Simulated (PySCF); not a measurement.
# One shape, several levels: GeO (SMILES [O]=[Ge])

Wanted: a comparison of 5 runs (BCCD(T)/STO-3G, CCSDT(Q)/STO-3G, CCSDTQ/STO-3G, NEVPT2(2,2)/STO-3G, QCISD(T)/STO-3G) of GeO. The job is set up through a Python script.

The calculation is run with PySCF 2.14.0.

**1. Starting point**

GeO: 2 atoms, total charge 0, spin state singlet. SMILES: `[O]=[Ge]`. Geometry: a GFN2-xTB relaxation, a rough one for these elements and not checked as a minimum.

Bond lengths: O1–Ge2 1.576 Å.

**2. The energy at BCCD(T)/STO-3G (run 1)**

File job.py:

```python
# GeO
from pyscf import gto, cc
from pyscf.cc.bccd import bccd_kernel_

mol = gto.M(
    atom='''
O      0.000000     0.000000     0.000000
Ge     0.000000     0.000000     1.576490
''',
    max_memory=1860,
    verbose=4,
    charge=0,
    basis='sto-3g',
)

mf = mol.RHF()
mf.conv_tol = 1e-10
mf.kernel()
if not mf.converged:
    mf = mf.newton().run(mf.mo_coeff, mf.mo_occ)

mycc = cc.CCSD(mf, frozen=10).run()
mycc = bccd_kernel_(mycc, diis=True)
e_t = mycc.ccsd_t()
energy = mycc.e_tot + e_t
print('Final energy', energy)
```

Run with:

```
$ OMP_NUM_THREADS=1 python job.py
```

Output:

```text
PySCF version 2.14.0

[... 56 lines left out ...]
converged SCF energy = -2125.55931224429
[... 12 lines left out ...]
Init t2, MP2 energy = -2125.71197009551  E_corr(MP2) -0.152657851229312
[... 11 lines left out ...]
CCSD converged
[... 27 lines left out ...]
CCSD converged
[... 26 lines left out ...]
CCSD converged
[... 24 lines left out ...]
CCSD converged
[... 20 lines left out ...]
CCSD converged
[... 3 lines left out ...]
Final energy -2125.7124569880248
```

Wall time 0.86 s (1 thread of Intel Xeon Platinum 8488C (Sapphire Rapids), shared host); peak memory 0.12 GiB.

**3. The energy at CCSDT(Q)/STO-3G (run 2)**

File input.py:

```python
# GeO
from pyscf import gto, scf, cc

molecule = gto.M(
    atom='''
O        0.000000       0.000000       0.000000
Ge       0.000000       0.000000       1.576490
''',
    charge=0,
    basis='sto-3g',
    verbose=3,
    max_memory=1860,
)

myscf = scf.RHF(molecule)
myscf.conv_tol = 1e-10
myscf.kernel()
if not myscf.converged:
    myscf = myscf.newton().run(myscf.mo_coeff, myscf.mo_occ)

mycc = cc.CCSDT(myscf, frozen=10)
mycc.kernel()
e_bracket, e_q = mycc.ccsdt_q()
e_final = mycc.e_tot + e_q
print(f'total energy: {e_final:.8f} hartree')
```

Run with:

```
$ OMP_NUM_THREADS=1 python input.py
```

Output:

```text
converged SCF energy = -2125.55931224429
_make_eris_incore_RCCSDT

WARN: A large `blksize` is being used, which may cause large memory consumption
      for storing contraction intermediates. If memory is sufficient, consider using
      `pyscf.cc.rccsdt_highm.RCCSDT` instead.

RCCSDT converged
E(RCCSDT) = -2125.713486963275   E_corr = -0.1541747189890757
E_corr(same-spin) = -0.0321772013984109
E_corr(oppo-spin) = -0.121997517590665
_make_eris_incore_RCCSDT
total energy: -2125.71159132 hartree
```

Run time: 2.6 s. Hardware: 1 thread of Intel Xeon Platinum 8488C (Sapphire Rapids), shared host; peak memory 0.1 GiB.

Runs 3 to 4 aren't shown in full; the table further down has their settings and results.

**4. A single-point energy at QCISD(T)/STO-3G (run 5)**

File input.py:

```python
from pyscf import gto, cc

mol = gto.M(
    atom='''
O      0.000000     0.000000     0.000000
Ge     0.000000     0.000000     2.979134
''',
    verbose=4,
    max_memory=1860,
    charge=0,
    basis='sto-3g',
    spin=0,
    unit='bohr',
)

myscf = mol.RHF()
myscf.conv_tol = 1e-10
myscf.kernel()
if not myscf.converged:
    myscf = myscf.newton().run(myscf.mo_coeff, myscf.mo_occ)

mycc = cc.QCISD(myscf, frozen=10)
mycc.kernel()
e_t = mycc.qcisd_t()
e_tot = mycc.e_tot + e_t
print('E = %.10f Eh' % e_tot)
```

Run with:

```
$ OMP_NUM_THREADS=1 python input.py
```

Output:

```text
PySCF version 2.14.0

[... 56 lines left out ...]
converged SCF energy = -2125.55931228669
[... 11 lines left out ...]
Init t2, MP2 energy = -2125.71197010459  E_corr(MP2) -0.152657817896842
[... 13 lines left out ...]
QCISD converged
[... 2 lines left out ...]
E = -2125.7146664497 Eh
```

It took 0.64 s on 1 thread of Intel Xeon Platinum 8488C (Sapphire Rapids), shared host; peak memory 0.12 GiB.

**5. Overview of the runs**

```
run               level   energy (Eh)  correlation energy (mEh)  wall time
  1      BCCD(T)/STO-3G  -2125.712457                    -153.1     0.86 s
  2     CCSDT(Q)/STO-3G  -2125.711591                    -152.3      2.6 s
  3       CCSDTQ/STO-3G  -2125.712171                    -152.9      9.6 s
  4  NEVPT2(2,2)/STO-3G  -2125.684860                         –     0.78 s
  5     QCISD(T)/STO-3G  -2125.714666                    -155.4     0.64 s
```

**6. What came out**

```
                                           quantity           value
                                run 5: total energy  -2125.71467 Eh
        run 5: dipole moment (Hartree–Fock density)          1.43 D
         run 5: HOMO energy (Hartree–Fock orbitals)        -7.74 eV
         run 5: LUMO energy (Hartree–Fock orbitals)         6.52 eV
       run 5: HOMO–LUMO gap (Hartree–Fock orbitals)        14.26 eV
run 5: correlation energy (10 core orbitals frozen)      -155.4 mEh
                              run 5: (T) correction       -7.29 mEh
                               run 5: T1 diagnostic           0.032
```

In words: In runs 2, 5 the T1 diagnostic is large, so a single reference may not serve. In runs 1, 2, 3, 4, 5 the basis is minimal, so dipoles, gaps and forces are rough. All runs together took 15 s, the longest 9.6 s.
